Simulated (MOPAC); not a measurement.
# GeSiH4F (SMILES F[SiH][GeH3]) at PM3

What is the vertical ionisation energy of GeSiH4F at PM3? 

The results are computed with MOPAC 23.2.5.

14 further runs of the same task are left out: 2 that didn't finish, 12 set aside as unsound or not needed.

## (1) The structure to begin with

GeSiH4F has 7 atoms, charge 0, and is taken as a doublet. SMILES: `F[SiH][GeH3]`. The shape was relaxed beforehand at PM3.

Bond lengths: F1–Si2 1.579 Å, Si2–Ge3 2.412 Å, Si2–H4 1.496 Å, Ge3–H5 1.496 Å, Ge3–H6 1.493 Å, Ge3–H7 1.491 Å. Angles: F1–Si2–Ge3 117.4°, F1–Si2–H4 111.6°, Ge3–Si2–H4 110.9°, Si2–Ge3–H5 100.1°, Si2–Ge3–H6 107.6°, Si2–Ge3–H7 106.3°, H5–Ge3–H6 113.8°, H5–Ge3–H7 113.7°, H6–Ge3–H7 113.9°.

## (2) The harmonic vibrations at PM3

input.mop reads:

```
PM3 UHF FORCE THERMO(298,398,100) AUX(PRECISION=6) THREADS=1
PM3 frequencies
F[SiH][GeH3]
F     -1.046382 +1    -1.799077 +1     1.393036 +1
Si    -0.744429 +1    -1.179598 +1    -0.027453 +1
Ge     0.360199 +1     0.963481 +1    -0.090691 +1
H     -0.054691 +1    -2.161061 +1    -0.922056 +1
H     -0.096484 +1     1.455234 +1    -1.427269 +1
H     -0.153994 +1     1.770029 +1     1.055599 +1
H      1.823402 +1     0.682593 +1    -0.023185 +1
```

The run is started by

```console
mopac input.mop
```

input.out, cut to the lines that bear on the results:

```text
MOPAC v23.2.5
PM3 CALCULATION RESULTS
[...]
           Empirical Formula: H4 F Si Ge  =     7 atoms
      MOLECULAR POINT GROUP   :   C1
[...]
 DIPOLE           X         Y         Z       TOTAL
 POINT-CHG.     0.224    -2.094    -0.699     2.219
 HYBRID        -0.573     0.623     1.105     1.393
 SUM           -0.350    -1.471     0.406     1.565
          GRADIENT NORM =   0.06869
[...]
          ZERO POINT ENERGY      18.447 KCAL/MOL
[...]
 FREQUENCY            58.54         Ge3 -- H 7         +31.6% (486.3%)      0.3%
[...]
 FREQUENCY           169.50         Si2 -- Ge3         +31.5% (138.4%)      8.1%
[...]
 FREQUENCY          1850.86         Ge3 -- H 7         +59.7% ( 78.5%)     99.8%
[...]
 FREQUENCY          1857.02         Ge3 -- H 5         +61.7% ( 79.7%)     99.9%
[...]
 FREQUENCY          1902.69         Si2 -- H 4         +99.6% (100.0%)     99.8%
[...]
 FREQUENCY          1938.36         Ge3 -- H 5         +36.7% ( 58.5%)     99.9%
[...]
   TEMP. (K)   PARTITION FUNCTION   H.O.F.    ENTHALPY  HEAT CAPACITY ENTROPY
                                   KCAL/MOL   CAL/MOLE    CAL/K/MOL  CAL/K/MOL
 298.00  VIB.     0.1902D+02                  2104.9425    13.9848    12.9167
         ROT.     0.9794D+05                   888.2803     2.9808    25.8180
         INT.     0.1863D+07                  2993.2228    16.9656    38.7347
         TRA.     0.1330D+28                  1480.4672     4.9680    40.3499
         TOT.                      -38.785    4473.6900    21.9336    79.0846
 298.00  VIB.     0.1902D+02                  2104.9425    13.9848    12.9167
         ROT.     0.9794D+05                   888.2803     2.9808    25.8180
[...]
           FORCE CONSTANT IN CARTESIAN COORDINATES (Millidynes/A)
    ATOM   CHEMICAL       X               Y               Z
   NUMBER   SYMBOL  FORCE CONSTANT  FORCE CONSTANT  FORCE CONSTANT
      1       F        5.855508        0.261591        0.183706
      2      Si        6.499559        2.364587        1.671600
      3      Ge        2.796138        2.632985        2.977367
      4       H        0.587813        0.814650        1.089532
      5       H        1.622273        0.254404        0.502329
      6       H        0.733271        0.866203        0.780256
      7       H        0.166908        0.269304        1.919600
[...]
 * JOB ENDED NORMALLY *
[...]
```

It took 0.1 s on 1 thread of Intel Xeon 6975P-C (Granite Rapids), shared host.

## (3) The singlet cation: the energy at PM3

mol.mop reads:

```
1SCF CHARGE=1 DISP PM3 AUX(PRECISION=9) THREADS=1
FGeH4Si energy

F -1.046382 1 -1.799077 1 1.393036 1
Si -0.744429 1 -1.179598 1 -0.027453 1
Ge 0.360199 1 0.963481 1 -0.090691 1
H -0.054691 1 -2.161061 1 -0.922056 1
H -0.096484 1 1.455234 1 -1.427269 1
H -0.153994 1 1.770029 1 1.055599 1
H 1.823402 1 0.682593 1 -0.023185 1
```

The run is started by

```console
mopac mol.mop
```

mol.out, cut to the lines that bear on the results:

```text
MOPAC v23.2.5
PM3 CALCULATION RESULTS
[...]
           Empirical Formula: H4 F Si Ge  =     7 atoms
      MOLECULAR POINT GROUP   :   C1
[...]
     SCF FIELD WAS ACHIEVED
[...]
                              SUM =        147.61928 KCAL/MOL = FINAL HEAT OF FORMATION
          TOTAL ENERGY            =       -653.65079 EV
          ELECTRONIC ENERGY       =      -1278.55992 EV
          CORE-CORE REPULSION     =        624.90913 EV
          COSMO AREA              =        121.71 SQUARE ANGSTROMS
          COSMO VOLUME            =        113.77 CUBIC ANGSTROMS
          IONIZATION POTENTIAL    =         14.669052 EV
          HOMO LUMO ENERGIES (EV) =        -14.669 -7.924
          NO. OF FILLED LEVELS    =          9
          MOLECULAR WEIGHT        =        123.7055         POINT GROUP:  C1
[...]
                             CARTESIAN COORDINATES
   1    F       -1.046382000    -1.799077000     1.393036000
   2   Si       -0.744429000    -1.179598000    -0.027453000
   3   Ge        0.360199000     0.963481000    -0.090691000
   4    H       -0.054691000    -2.161061000    -0.922056000
   5    H       -0.096484000     1.455234000    -1.427269000
   6    H       -0.153994000     1.770029000     1.055599000
   7    H        1.823402000     0.682593000    -0.023185000
           Empirical Formula: H4 F Si Ge  =     7 atoms
      MOLECULAR POINT GROUP   :   C1
[...]
              NET ATOMIC CHARGES AND DIPOLE CONTRIBUTIONS
  ATOM NO.   TYPE          CHARGE      No. of ELECS.   s-Pop       p-Pop
    1          F          -0.212912        7.2129     1.60788     5.60503
    2         Si           1.207874        2.7921     1.05269     1.73944
    3         Ge           0.340840        3.6592     0.64947     3.00969
    4          H          -0.121983        1.1220     1.12198
    5          H          -0.078170        1.0782     1.07817
    6          H          -0.075602        1.0756     1.07560
    7          H          -0.060047        1.0600     1.06005
 DIPOLE           X         Y         Z       TOTAL
 POINT-CHG.    -2.552    -3.717    -1.723     4.827
 HYBRID        -1.134    -0.619     0.051     1.292
 SUM           -3.685    -4.335    -1.672     5.931
[...]
 * JOB ENDED NORMALLY *
[...]
```

It took 0.02 s on 1 thread of Intel Xeon 6975P-C (Granite Rapids), shared host.

## (4) Results

At PM3:

```
                                          quantity           value
                     run 2, PM3: heat of formation  -38.8 kcal/mol
            run 2, PM3: lowest harmonic wavenumber         59 cm⁻¹
           run 2, PM3: highest harmonic wavenumber       1938 cm⁻¹
                     run 2, PM3: zero-point energy     77.2 kJ/mol
                      singlet cation: total energy    -24.02122 Eh
                       singlet cation: HOMO energy       -14.67 eV
                       singlet cation: LUMO energy        -7.92 eV
                     singlet cation: HOMO–LUMO gap         6.75 eV
                 singlet cation: heat of formation  147.6 kcal/mol
vertical ionisation energy (to the singlet cation)        8.083 eV
```

Removing an electron at fixed nuclei costs 8.08 eV (186 kcal/mol). Only the singlet of the ionised species was computed; a triplet could lie lower. All 15 modes (run 2, PM3) are real, so the shape is a minimum at this level.
